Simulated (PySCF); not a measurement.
# MP2/pc-0 run of C2H5BClP (SMILES PB/C=C\Cl)

Aim: the vertical ionisation energy of C2H5BClP at MP2/pc-0, from 2 runs. 

Program for the calculation: PySCF 2.14.0.

## Step 1: The structure to begin with

The species is C2H5BClP (10 atoms), meant as a singlet with charge 0. SMILES: `PB/C=C\Cl`. Geometry: relaxed at GFN2-xTB. This is one conformer, not always the lowest.

Bond lengths: P1–B2 1.864 Å, B2–C3 1.542 Å, C3–C4 1.336 Å, C4–Cl5 1.711 Å, P1–H6 1.381 Å, P1–H7 1.379 Å, B2–H8 1.171 Å, C3–H9 1.086 Å, C4–H10 1.082 Å. Some angles: P1–B2–C3 119.0°, B2–C3–C4 127.1°, C3–C4–Cl5 124.0°, P1–B2–H8 119.0°, C3–B2–H8 121.7°, B2–P1–H6 101.9°, B2–P1–H7 101.6°, B2–C3–H9 118.7°, C4–C3–H9 114.2°, C3–C4–H10 123.7°.

## Step 2: A single-point energy at MP2/pc-0

Input file start.xyz:

```xyz
10

P     -0.604080    -1.742450     1.363190
B     -0.026300    -0.795680    -0.135390
C      0.540780     0.625790     0.051810
C      0.752020     1.540540    -0.898720
Cl     0.425850     1.287600    -2.559260
H     -1.223140    -0.754880     2.104040
H     -1.761770    -2.326780     0.892960
H     -0.000480    -1.337560    -1.172890
H      0.773220     0.966610     1.056000
H      1.123910     2.536810    -0.701740
```

Input file run.py:

```python
from pyscf import gto, mp

molecule = gto.M(
    atom='start.xyz',
    max_memory=1860,
    verbose=3,
    basis='pc-0',
)

mf = molecule.RHF()
mf.conv_tol = 1e-10
mf.kernel()
if not mf.converged:
    mf = mf.newton().run(mf.mo_coeff, mf.mo_occ)

pt = mp.MP2(mf, frozen=13).run()
etot = pt.e_tot
print('E = %.10f Eh' % etot)
```

On the command line:

```console
$ OMP_NUM_THREADS=1 python run.py
```

Output:

```text
converged SCF energy = -902.83053838238
E(RMP2) = -903.131355726039  E_corr = -0.300817343659016
E(SCS-RMP2) = -903.134482876114  E_corr = -0.303944493734523
E = -903.1313557260 Eh
```

Wall time 0.97 s (1 thread of Intel Xeon Platinum 8488C (Sapphire Rapids), shared host); peak memory 0.14 GiB.

## Step 3: The doublet cation at the same level

Input file mol.xyz:

```xyz
10
C2H5BClP
P     -0.604080    -1.742450     1.363190
B     -0.026300    -0.795680    -0.135390
C      0.540780     0.625790     0.051810
C      0.752020     1.540540    -0.898720
Cl     0.425850     1.287600    -2.559260
H     -1.223140    -0.754880     2.104040
H     -1.761770    -2.326780     0.892960
H     -0.000480    -1.337560    -1.172890
H      0.773220     0.966610     1.056000
H      1.123910     2.536810    -0.701740
```

Input file input.py:

```python
from pyscf import gto, mp

mol = gto.M(
    atom='mol.xyz',
    charge=1,
    spin=1,
    max_memory=1860,
    verbose=4,
    basis='pc-0',
)

mf = mol.UHF()
mf.conv_tol = 1e-10
mf.kernel()
if not mf.converged:
    mf = mf.newton().run(mf.mo_coeff, mf.mo_occ)

pt = mp.MP2(mf, frozen=13).run()
etot = pt.e_tot
print('E = %.10f Eh' % etot)
```

On the command line:

```console
$ OMP_NUM_THREADS=1 python input.py
```

Output:

```text
PySCF version 2.14.0

[INPUT] num. atoms = 10
[INPUT] num. electrons = 53
[INPUT] charge = 1
[INPUT] spin (= nelec alpha-beta = 2S) = 1
[INPUT] symmetry False subgroup None
[INPUT] Mole.unit = angstrom
[INPUT] Symbol           X                Y                Z      unit          X                Y                Z       unit  Magmom
[INPUT]  1 P     -0.604080000000  -1.742450000000   1.363190000000 AA   -1.141545757327  -3.292753285748   2.576055755746 Bohr   0.0
[INPUT]  2 B     -0.026300000000  -0.795680000000  -0.135390000000 AA   -0.049699797076  -1.503617282794  -0.255850020005 Bohr   0.0
[INPUT]  3 C      0.540780000000   0.625790000000   0.051810000000 AA    1.021926093642   1.182571711492   0.097906710514 Bohr   0.0
[INPUT]  4 C      0.752020000000   1.540540000000  -0.898720000000 AA    1.421111840195   2.911198683937  -1.698334662669 Bohr   0.0
[INPUT]  5 Cl     0.425850000000   1.287600000000  -2.559260000000 AA    0.804739870146   2.433211357990  -4.836300481554 Bohr   0.0
[INPUT]  6 H     -1.223140000000  -0.754880000000   2.104040000000 AA   -2.311399612001  -1.426516456912   3.976059355130 Bohr   0.0
[INPUT]  7 H     -1.761770000000  -2.326780000000   0.892960000000 AA   -3.329262794475  -4.396976952115   1.687449840192 Bohr   0.0
[INPUT]  8 H     -0.000480000000  -1.337560000000  -1.172890000000 AA   -0.000907068540  -2.527622075173  -2.216440874241 Bohr   0.0
[INPUT]  9 H      0.773220000000   0.966610000000   1.056000000000 AA    1.461174034036   1.826628169266   1.995550787541 Bohr   0.0
[INPUT] 10 H      1.123910000000   2.536810000000  -0.701740000000 AA    2.123882088660   4.793876130058  -1.326096410652 Bohr   0.0

nuclear repulsion = 225.411420099944
number of shells = 15
number of NR pGTOs = 109
number of NR cGTOs = 63
basis = pc-0
ecp = {}

******** <class 'pyscf.scf.uhf.UHF'> ********
method = UHF
initial guess = minao
damping factor = 0
level_shift factor = 0
DIIS = <class 'pyscf.scf.diis.CDIIS'>
diis_start_cycle = 1
diis_space = 8
diis_damp = 0
SCF conv_tol = 1e-10
SCF conv_tol_grad = None
SCF max_cycles = 50
direct_scf = True
direct_scf_tol = 1e-13
number electrons alpha = 27  beta = 26
Set gradient conv threshold to 1e-05
init E= -903.463353775658
[... the frontier-level lines of each cycle are left out ...]

cycle= 1 E= -902.380110965522  delta_E= 1.08  |g|= 0.38  |ddm|= 2.36
cycle= 2 E= -902.476415595086  delta_E= -0.0963  |g|= 0.203  |ddm|= 0.761
cycle= 3 E= -902.500396424544  delta_E= -0.024  |g|= 0.0447  |ddm|=  0.3
cycle= 4 E= -902.504965651124  delta_E= -0.00457  |g|= 0.0249  |ddm|= 0.121
cycle= 5 E= -902.507142009838  delta_E= -0.00218  |g|= 0.0179  |ddm|= 0.0761
cycle= 6 E= -902.509505406437  delta_E= -0.00236  |g|= 0.0121  |ddm|= 0.115
cycle= 7 E= -902.51055329555  delta_E= -0.00105  |g|= 0.00752  |ddm|= 0.0821
cycle= 8 E= -902.51097111456  delta_E= -0.000418  |g|= 0.00394  |ddm|= 0.058
cycle= 9 E= -902.511058392237  delta_E= -8.73e-05  |g|= 0.00157  |ddm|= 0.0362
cycle= 10 E= -902.511063105074  delta_E= -4.71e-06  |g|= 0.00102  |ddm|= 0.00699
cycle= 11 E= -902.511066485997  delta_E= -3.38e-06  |g|= 0.000649  |ddm|= 0.00621
cycle= 12 E= -902.511068535989  delta_E= -2.05e-06  |g|= 0.000477  |ddm|= 0.00281
cycle= 13 E= -902.511070475782  delta_E= -1.94e-06  |g|= 0.000371  |ddm|= 0.00292
cycle= 14 E= -902.511071947604  delta_E= -1.47e-06  |g|= 0.000274  |ddm|= 0.00309
cycle= 15 E= -902.511073106021  delta_E= -1.16e-06  |g|= 0.000139  |ddm|= 0.00392
cycle= 16 E= -902.511073374272  delta_E= -2.68e-07  |g|= 6.06e-05  |ddm|= 0.00231
cycle= 17 E= -902.51107339955  delta_E= -2.53e-08  |g|= 3.22e-05  |ddm|= 0.000509
cycle= 18 E= -902.511073406314  delta_E= -6.76e-09  |g|= 1.4e-05  |ddm|= 0.000281
cycle= 19 E= -902.511073407314  delta_E= -9.99e-10  |g|= 4.34e-06  |ddm|= 0.000109
cycle= 20 E= -902.511073407376  delta_E= -6.28e-11  |g|= 2.09e-06  |ddm|= 2.16e-05
Extra cycle  E= -902.511073407384  delta_E= -7.73e-12  |g|= 1.31e-06  |ddm|= 4.61e-06
converged SCF energy = -902.511073407384  <S^2> = 0.83454584  2S+1 = 2.0828306

******** <class 'pyscf.mp.ump2.UMP2'> ********
nocc = (np.int64(14), np.int64(13)), nmo = (50, 50)
frozen orbitals 13
E(UMP2) = -902.800707462454  E_corr = -0.28963405506959
E(SCS-UMP2) = -902.802799374051  E_corr = -0.291725966666564
E_corr(same-spin) = -0.0644248839426273
E_corr(oppo-spin) = -0.225209171126963
E = -902.8007074625 Eh
```

Wall time 1.4 s (1 thread of Intel Xeon Platinum 8488C (Sapphire Rapids), shared host); peak memory 0.14 GiB.

## Step 4: Summary of results

Level: MP2/pc-0, 13 core orbitals frozen.

| quantity | value |
| --- | --- |
| singlet C2H5BClP: total energy | -903.13136 Eh |
| singlet C2H5BClP: dipole moment (Hartree–Fock density) | 1.88 D |
| singlet C2H5BClP: HOMO energy (Hartree–Fock orbitals) | -9.73 eV |
| singlet C2H5BClP: LUMO energy (Hartree–Fock orbitals) | 1.12 eV |
| singlet C2H5BClP: HOMO–LUMO gap (Hartree–Fock orbitals) | 10.85 eV |
| singlet C2H5BClP: correlation energy (13 core orbitals frozen) | -300.8 mEh |
| doublet cation: total energy | -902.80071 Eh |
| doublet cation: HOMO energy (Hartree–Fock orbitals) (highest over α and β) | -15.05 eV |
| doublet cation: LUMO energy (Hartree–Fock orbitals) (lowest over α and β) | -7.67 eV |
| doublet cation: correlation energy (13 core orbitals frozen) | -289.6 mEh |
| doublet cation: ⟨S²⟩ of the reference determinant | 0.835 |
| vertical ionisation energy (to the doublet cation) | 8.997 eV |

What this shows: The vertical ionisation energy comes to 9.00 eV (207 kcal/mol). Mulliken charges (singlet C2H5BClP) of the mean-field density run from -0.41 on C3 to +0.27 on H10. Mulliken charges (doublet cation) of the mean-field density run from -0.42 on C3 to +0.35 on P1; they depend strongly on the basis.
